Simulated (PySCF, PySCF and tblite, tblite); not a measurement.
# C9H14Al−: conformers and averaged spectra, part 3 of 4

PySCF and tblite. Atoms count from 0. Earlier steps stand in the parts before.

## 8. Shieldings, conformer 1: PBE0/pcSseg-1

What the job is given:

```
{"job": {"xc": "PBE0", "basis": "pcSseg-1", "kind": "nmr", "pop": true}, "charge": -1, "multiplicity": 1}
C     -1.545052     2.765103     0.796138
C     -1.595174     1.645874     0.357441
C     -1.682074     0.339351    -0.211103
Al    -1.891734    -1.191407     1.250098
C     -0.542427    -0.032318    -1.066505
C     -0.677793    -0.753619    -2.182124
C      0.813353     0.426640    -0.608412
C      2.016725    -0.511914    -0.830482
C      2.473082    -0.239953     0.607263
C      1.101170     0.378475     0.902344
H     -1.493947     3.704852     1.262979
H     -2.621895     0.258906    -0.782097
H     -1.627187    -0.569549     2.708472
H     -3.394446    -1.722376     1.082996
H     -0.830961    -2.359956     0.930966
H      0.169134    -1.073311    -2.769861
H     -1.646130    -1.078878    -2.527443
H      1.007286     1.427067    -1.015073
H      2.714392    -0.243331    -1.625753
H      1.692697    -1.541450    -0.965496
H      3.284339     0.488422     0.660531
H      2.744935    -1.114275     1.197124
H      0.425913    -0.313346     1.406828
H      1.094058     1.330758     1.428727
```

The log of the run:

```text
coarse grid: 20080 points
cycle   1  E = -592.9700781816  dE =  1.140e+00  |g| = 5.564e-01  |ddm| = 4.608e+00
cycle   2  E = -592.9767572073  dE = -6.679e-03  |g| = 5.732e-01  |ddm| = 1.551e+00
cycle   3  E = -593.0623356336  dE = -8.558e-02  |g| = 1.521e-01  |ddm| = 8.288e-01
cycle   4  E = -593.0668702818  dE = -4.535e-03  |g| = 6.872e-02  |ddm| = 1.815e-01
cycle   5  E = -593.0680009825  dE = -1.131e-03  |g| = 1.552e-02  |ddm| = 7.335e-02
cycle   6  E = -593.0680614482  dE = -6.047e-05  |g| = 3.950e-03  |ddm| = 2.125e-02
cycle   7  E = -593.0680655202  dE = -4.072e-06  |g| = 7.751e-04  |ddm| = 5.135e-03
final grid: 187976 points
cycle   8  E = -593.1306609217  dE = -6.446e-05  |g| = 9.071e-03  |ddm| = 6.856e-02
cycle   9  E = -593.1306488651  dE =  1.206e-05  |g| = 1.138e-02  |ddm| = 2.277e-02
cycle  10  E = -593.1306817971  dE = -3.293e-05  |g| = 2.459e-03  |ddm| = 1.343e-02
cycle  11  E = -593.1306832404  dE = -1.443e-06  |g| = 4.738e-04  |ddm| = 2.398e-03
cycle  12  E = -593.1306832918  dE = -5.133e-08  |g| = 1.484e-04  |ddm| = 6.244e-04
cycle  13  E = -593.1306832973  dE = -5.544e-09  |g| = 3.703e-05  |ddm| = 2.028e-04
cycle  14  E = -593.1306832976  dE = -2.781e-10  |g| = 1.545e-05  |ddm| = 5.013e-05
converged SCF energy = -593.1306832976

GIAO shielding tensors (ppm)
atom      isotropic    diamagn.    paramagn.     s11        s22        s33       span
  0 C      120.934     262.547    -141.613     46.478     81.496    234.827    188.348
  1 C       84.750     259.340    -174.590    -25.538    -11.800    291.587    317.126
  2 C      157.730     245.217     -87.487    142.789    151.386    179.016     36.227
  3 Al     436.499     794.093    -357.594    401.679    434.855    472.962     71.283
  4 C       12.875     255.627    -242.752   -103.075     -6.126    147.826    250.901
  5 C       93.645     251.130    -157.485      0.210    124.431    156.295    156.085
  6 C      144.576     247.081    -102.505    128.980    148.472    156.276     27.296
  7 C      156.327     250.763     -94.436    142.217    148.788    177.975     35.757
  8 C      168.616     252.598     -83.982    158.327    167.953    179.568     21.241
  9 C      157.128     246.502     -89.374    141.448    156.938    172.997     31.549
 10 H       30.580      36.420      -5.839     25.576     26.100     40.066     14.490
 11 H       28.839      30.693      -1.854     24.592     29.073     32.852      8.259
 12 H       27.505      28.942      -1.437     24.956     26.437     31.122      6.166
 13 H       27.536      29.472      -1.935     24.333     25.941     32.334      8.001
 14 H       27.706      29.537      -1.831     24.763     27.787     30.568      5.805
 15 H       27.950      32.290      -4.340     24.606     26.422     32.821      8.215
 16 H       27.477      31.567      -4.090     24.975     25.540     31.918      6.942
 17 H       28.349      32.166      -3.817     25.550     28.053     31.444      5.895
 18 H       29.672      31.406      -1.734     25.811     27.524     35.681      9.870
 19 H       29.442      32.161      -2.719     26.859     28.827     32.639      5.780
 20 H       30.152      31.070      -0.918     27.055     27.765     35.636      8.582
 21 H       30.082      30.223      -0.141     26.353     27.201     36.691     10.339
 22 H       27.989      30.312      -2.322     23.618     27.004     33.346      9.728
 23 H       29.300      32.347      -3.047     24.394     29.285     34.219      9.825
```

Wall time 1.7 min (1 thread of Arm Neoverse N1, shared host); peak memory 1.2 GiB.

In short: HOMO -1.94 eV, LUMO 3.98 eV.

## 9. Shieldings, conformer 2: PBE0/pcSseg-1

What the job is given:

```
{"job": {"xc": "PBE0", "basis": "pcSseg-1", "kind": "nmr", "pop": false}, "charge": -1, "multiplicity": 1}
C     -1.475113     2.645940     1.346565
C     -1.578003     1.749880     0.549666
C     -1.688319     0.708801    -0.421332
Al    -2.632514    -0.928253     0.531576
C     -0.401658     0.221540    -0.940947
C     -0.190842    -0.039794    -2.234336
C      0.661718    -0.030667     0.087537
C      2.034744     0.649150    -0.111507
C      2.730569    -0.690818     0.160643
C      1.373038    -1.401197     0.071986
H     -1.421955     3.385077     2.091046
H     -2.341001     1.043947    -1.241832
H     -1.861784    -1.250636     1.901985
H     -4.143057    -0.465564     0.802492
H     -2.539379    -2.146901    -0.504859
H      0.729497    -0.471314    -2.598497
H     -0.954276     0.131665    -2.976537
H      0.247117     0.182629     1.074491
H      2.266717     1.461218     0.577215
H      2.174108     1.002569    -1.132270
H      3.174833    -0.743555     1.154689
H      3.479986    -0.996066    -0.571706
H      1.225669    -1.935954    -0.863216
H      1.118172    -2.061932     0.897611
```

The log of the run:

```text
coarse grid: 20080 points
cycle   1  E = -592.9709875761  dE =  1.114e+00  |g| = 5.526e-01  |ddm| = 4.594e+00
cycle   2  E = -592.9788145441  dE = -7.827e-03  |g| = 5.644e-01  |ddm| = 1.512e+00
cycle   3  E = -593.0628447526  dE = -8.403e-02  |g| = 1.527e-01  |ddm| = 8.064e-01
cycle   4  E = -593.0675313453  dE = -4.687e-03  |g| = 6.717e-02  |ddm| = 1.774e-01
cycle   5  E = -593.0686044231  dE = -1.073e-03  |g| = 1.630e-02  |ddm| = 7.383e-02
cycle   6  E = -593.0686705820  dE = -6.616e-05  |g| = 4.089e-03  |ddm| = 2.289e-02
cycle   7  E = -593.0686747615  dE = -4.180e-06  |g| = 1.050e-03  |ddm| = 5.078e-03
final grid: 187976 points
cycle   8  E = -593.1327010743  dE = -6.318e-05  |g| = 9.018e-03  |ddm| = 6.287e-02
cycle   9  E = -593.1326913627  dE =  9.712e-06  |g| = 1.089e-02  |ddm| = 2.148e-02
cycle  10  E = -593.1327219148  dE = -3.055e-05  |g| = 2.224e-03  |ddm| = 1.246e-02
cycle  11  E = -593.1327230730  dE = -1.158e-06  |g| = 5.552e-04  |ddm| = 2.167e-03
cycle  12  E = -593.1327231445  dE = -7.156e-08  |g| = 1.475e-04  |ddm| = 6.969e-04
cycle  13  E = -593.1327231502  dE = -5.627e-09  |g| = 2.995e-05  |ddm| = 2.270e-04
cycle  14  E = -593.1327231504  dE = -2.110e-10  |g| = 7.626e-06  |ddm| = 3.752e-05
converged SCF energy = -593.1327231504

GIAO shielding tensors (ppm)
atom      isotropic    diamagn.    paramagn.     s11        s22        s33       span
  0 C      120.851     260.938    -140.087     45.443     82.325    234.784    189.341
  1 C       85.361     261.791    -176.430    -24.161    -10.871    291.115    315.276
  2 C      152.141     243.598     -91.458    136.648    143.936    175.838     39.190
  3 Al     438.462     793.573    -355.111    405.089    435.875    474.421     69.332
  4 C        9.373     256.419    -247.046   -109.875    -15.848    153.843    263.717
  5 C       93.327     253.714    -160.387     -2.725    124.113    158.593    161.318
  6 C      149.132     243.100     -93.967    130.483    157.935    158.979     28.495
  7 C      153.022     249.294     -96.272    135.041    146.590    177.436     42.395
  8 C      169.768     255.350     -85.582    159.472    170.587    179.246     19.774
  9 C      154.240     247.957     -93.716    137.817    147.182    177.722     39.905
 10 H       30.427      35.948      -5.521     25.420     25.985     39.876     14.456
 11 H       29.121      30.706      -1.585     24.588     29.764     33.013      8.425
 12 H       27.854      29.295      -1.440     25.112     27.856     30.596      5.485
 13 H       27.761      29.042      -1.281     24.929     26.012     32.342      7.413
 14 H       28.108      29.402      -1.294     25.051     27.184     32.088      7.037
 15 H       27.428      33.984      -6.556     24.439     25.863     31.982      7.543
 16 H       27.330      32.179      -4.850     25.179     25.534     31.276      6.097
 17 H       27.768      32.230      -4.462     24.137     26.106     33.061      8.924
 18 H       29.504      31.572      -2.068     26.030     27.723     34.757      8.728
 19 H       29.856      32.570      -2.714     27.413     29.107     33.048      5.635
 20 H       30.007      30.996      -0.989     26.958     27.615     35.447      8.489
 21 H       30.174      30.352      -0.178     26.376     27.320     36.826     10.450
 22 H       29.704      32.758      -3.054     27.288     29.071     32.753      5.465
 23 H       29.292      31.101      -1.809     25.761     27.603     34.513      8.753
```

Wall time 97 s (1 thread of Arm Neoverse N1, shared host); peak memory 1.2 GiB.

This run: HOMO -1.96 eV, LUMO 3.99 eV.

## 10. Shieldings, conformer 3: PBE0/pcSseg-1

What the job is given:

```
{"job": {"xc": "PBE0", "basis": "pcSseg-1", "kind": "nmr", "pop": false}, "charge": -1, "multiplicity": 1}
C      3.435144     1.072416     0.926257
C      2.386213     0.563833     0.629180
C      1.120626    -0.021385     0.312296
Al     1.504203    -1.979676    -0.417205
C      0.302978     0.774366    -0.620979
C      0.817991     1.611565    -1.525439
C     -1.186890     0.594057    -0.542085
C     -1.849451     0.977693     0.803253
C     -2.387881    -0.452242     0.951058
C     -1.701596    -0.848130    -0.363670
H      4.384802     1.464186     1.145975
H      0.576629    -0.204636     1.252161
H      0.732044    -2.950528     0.630695
H      0.873130    -2.117803    -1.890350
H      3.068895    -2.270503    -0.422785
H      0.198532     2.143676    -2.232868
H      1.880957     1.764761    -1.606196
H     -1.654425     1.106566    -1.388544
H     -2.616393     1.750164     0.725489
H     -1.139918     1.274891     1.574203
H     -3.476941    -0.523213     0.933576
H     -2.019716    -0.985423     1.826577
H     -0.898503    -1.577078    -0.250563
H     -2.375969    -1.185947    -1.149595
```

The log of the run:

```text
coarse grid: 20080 points
cycle   1  E = -592.9669697758  dE =  1.120e+00  |g| = 5.534e-01  |ddm| = 4.626e+00
cycle   2  E = -592.9763399075  dE = -9.370e-03  |g| = 5.614e-01  |ddm| = 1.569e+00
cycle   3  E = -593.0588551149  dE = -8.252e-02  |g| = 1.486e-01  |ddm| = 7.879e-01
cycle   4  E = -593.0632108238  dE = -4.356e-03  |g| = 6.838e-02  |ddm| = 1.694e-01
cycle   5  E = -593.0643583653  dE = -1.148e-03  |g| = 1.321e-02  |ddm| = 6.718e-02
cycle   6  E = -593.0644026506  dE = -4.429e-05  |g| = 3.660e-03  |ddm| = 1.936e-02
cycle   7  E = -593.0644061114  dE = -3.461e-06  |g| = 6.890e-04  |ddm| = 5.386e-03
final grid: 187976 points
cycle   8  E = -593.1295873871  dE = -8.074e-05  |g| = 9.458e-03  |ddm| = 7.736e-02
cycle   9  E = -593.1295755941  dE =  1.179e-05  |g| = 1.163e-02  |ddm| = 2.286e-02
cycle  10  E = -593.1296100479  dE = -3.445e-05  |g| = 2.548e-03  |ddm| = 1.377e-02
cycle  11  E = -593.1296116235  dE = -1.576e-06  |g| = 5.782e-04  |ddm| = 2.754e-03
cycle  12  E = -593.1296116946  dE = -7.110e-08  |g| = 2.242e-04  |ddm| = 7.582e-04
cycle  13  E = -593.1296117060  dE = -1.139e-08  |g| = 7.400e-05  |ddm| = 2.821e-04
cycle  14  E = -593.1296117072  dE = -1.283e-09  |g| = 1.905e-05  |ddm| = 8.054e-05
cycle  15  E = -593.1296117073  dE = -9.209e-11  |g| = 2.745e-06  |ddm| = 2.469e-05
converged SCF energy = -593.1296117073

GIAO shielding tensors (ppm)
atom      isotropic    diamagn.    paramagn.     s11        s22        s33       span
  0 C      117.960     259.926    -141.966     45.434     78.502    229.943    184.508
  1 C       84.093     254.897    -170.804    -30.439    -10.872    293.590    324.029
  2 C      166.061     248.213     -82.152    151.141    164.353    182.690     31.549
  3 Al     436.095     793.649    -357.554    398.691    439.298    470.296     71.605
  4 C       17.805     254.878    -237.074   -106.941      6.677    153.677    260.618
  5 C       87.404     251.386    -163.982     -5.436    118.798    148.850    154.286
  6 C      141.238     246.264    -105.026    130.752    137.833    155.128     24.376
  7 C      160.074     250.497     -90.423    145.246    152.764    182.210     36.964
  8 C      168.983     251.313     -82.330    161.848    163.498    181.603     19.754
  9 C      160.347     247.012     -86.665    149.871    154.519    176.651     26.780
 10 H       30.229      35.230      -5.001     25.393     25.721     39.572     14.178
 11 H       29.257      31.343      -2.086     24.194     30.403     33.174      8.980
 12 H       27.295      28.353      -1.059     24.265     26.449     31.170      6.905
 13 H       27.898      28.962      -1.064     24.761     27.507     31.427      6.667
 14 H       27.605      28.851      -1.247     24.165     26.906     31.743      7.577
 15 H       27.393      32.310      -4.917     24.749     25.803     31.626      6.876
 16 H       27.091      31.687      -4.596     24.023     25.830     31.421      7.398
 17 H       28.787      34.208      -5.421     24.801     29.328     32.232      7.432
 18 H       29.809      31.135      -1.326     26.533     27.556     35.336      8.803
 19 H       29.716      31.229      -1.512     26.492     29.577     33.080      6.587
 20 H       30.137      29.718       0.419     26.935     27.160     36.317      9.383
 21 H       29.840      30.235      -0.395     26.357     28.205     34.958      8.602
 22 H       27.989      29.599      -1.610     22.761     27.185     34.023     11.262
 23 H       29.868      31.171      -1.302     26.649     27.635     35.321      8.672
```

Wall time 100 s (1 thread of Arm Neoverse N1, shared host); peak memory 1.2 GiB.

Key values: HOMO -2.02 eV, LUMO 4.12 eV.

## 11. Shieldings, conformer 4: PBE0/pcSseg-1

What the job is given:

```
{"job": {"xc": "PBE0", "basis": "pcSseg-1", "kind": "nmr", "pop": false}, "charge": -1, "multiplicity": 1}
C      3.048774    -0.750952    -2.613515
C      2.264467    -0.277064    -1.834217
C      1.316187     0.302110    -0.939135
Al     2.109166     1.370303     0.709443
C      0.370889    -0.644563    -0.315805
C      0.555178    -1.964102    -0.249294
C     -0.774602     0.052449     0.350962
C     -1.989945    -0.732402     0.878195
C     -2.911293     0.345366     0.293468
C     -1.734610     0.874788    -0.536081
H      3.789498    -1.150291    -3.242388
H      0.763827     1.093482    -1.472957
H      1.117942     2.645233     0.843112
H      2.008553     0.445816     2.020059
H      3.604896     1.822127     0.399419
H     -0.101808    -2.617630     0.303058
H      1.409438    -2.428387    -0.713889
H     -0.340704     0.694823     1.128296
H     -2.041119    -0.889862     1.954573
H     -2.111535    -1.688459     0.371429
H     -3.244302     1.061129     1.044438
H     -3.780216    -0.008477    -0.264394
H     -1.754968     0.511312    -1.563889
H     -1.585450     1.953013    -0.539228
```

The log of the run:

```text
coarse grid: 20080 points
cycle   1  E = -592.9733044056  dE =  1.132e+00  |g| = 5.520e-01  |ddm| = 4.642e+00
cycle   2  E = -592.9822146599  dE = -8.910e-03  |g| = 5.618e-01  |ddm| = 1.573e+00
cycle   3  E = -593.0654514355  dE = -8.324e-02  |g| = 1.435e-01  |ddm| = 8.036e-01
cycle   4  E = -593.0694838018  dE = -4.032e-03  |g| = 6.718e-02  |ddm| = 1.641e-01
cycle   5  E = -593.0705694514  dE = -1.086e-03  |g| = 1.494e-02  |ddm| = 6.914e-02
cycle   6  E = -593.0706266794  dE = -5.723e-05  |g| = 4.157e-03  |ddm| = 2.287e-02
cycle   7  E = -593.0706308345  dE = -4.155e-06  |g| = 1.341e-03  |ddm| = 5.811e-03
final grid: 187976 points
cycle   8  E = -593.1349130631  dE = -6.801e-05  |g| = 9.676e-03  |ddm| = 6.664e-02
cycle   9  E = -593.1348980263  dE =  1.504e-05  |g| = 1.231e-02  |ddm| = 2.486e-02
cycle  10  E = -593.1349372942  dE = -3.927e-05  |g| = 2.250e-03  |ddm| = 1.502e-02
cycle  11  E = -593.1349385143  dE = -1.220e-06  |g| = 5.370e-04  |ddm| = 2.461e-03
cycle  12  E = -593.1349385726  dE = -5.834e-08  |g| = 2.432e-04  |ddm| = 6.936e-04
cycle  13  E = -593.1349385866  dE = -1.397e-08  |g| = 6.962e-05  |ddm| = 2.858e-04
cycle  14  E = -593.1349385877  dE = -1.119e-09  |g| = 1.806e-05  |ddm| = 8.055e-05
cycle  15  E = -593.1349385878  dE = -8.185e-11  |g| = 2.940e-06  |ddm| = 2.370e-05
converged SCF energy = -593.1349385878

GIAO shielding tensors (ppm)
atom      isotropic    diamagn.    paramagn.     s11        s22        s33       span
  0 C      118.939     260.372    -141.433     45.725     76.631    234.460    188.735
  1 C       85.848     253.161    -167.313    -27.156     -9.106    293.805    320.961
  2 C      162.682     249.664     -86.982    142.200    160.859    184.986     42.785
  3 Al     437.023     794.510    -357.487    399.512    437.023    474.534     75.021
  4 C       17.222     258.592    -241.370   -103.714      0.436    154.943    258.656
  5 C       94.702     252.760    -158.059      3.953    109.929    170.223    166.270
  6 C      145.148     245.231    -100.082    125.455    148.900    161.090     35.635
  7 C      161.537     249.040     -87.503    147.388    158.616    178.606     31.218
  8 C      169.418     254.299     -84.881    158.641    170.619    178.994     20.353
  9 C      156.883     249.225     -92.342    143.959    148.706    177.984     34.025
 10 H       30.347      35.338      -4.990     25.387     25.743     39.912     14.524
 11 H       29.482      31.115      -1.633     24.104     30.817     33.526      9.422
 12 H       27.492      29.814      -2.323     24.311     26.982     31.182      6.870
 13 H       28.041      29.649      -1.608     25.076     27.574     31.473      6.397
 14 H       27.788      29.169      -1.381     24.455     26.555     32.355      7.900
 15 H       27.632      33.732      -6.100     25.047     25.853     31.995      6.948
 16 H       26.957      32.281      -5.324     24.244     26.202     30.423      6.179
 17 H       27.594      31.816      -4.222     22.767     27.632     32.383      9.616
 18 H       29.869      31.105      -1.236     26.198     27.146     36.263     10.065
 19 H       29.585      32.695      -3.110     25.806     29.729     33.221      7.415
 20 H       30.017      30.641      -0.624     26.924     27.563     35.565      8.642
 21 H       30.336      29.882       0.454     26.527     26.997     37.485     10.958
 22 H       30.196      32.133      -1.937     26.586     30.413     33.590      7.005
 23 H       29.415      31.390      -1.975     25.250     28.472     34.523      9.273
```

Wall time 100 s (1 thread of Arm Neoverse N1, shared host); peak memory 1.3 GiB.

Key values: HOMO -2.01 eV, LUMO 4.26 eV.

[end of part 3 of 4]
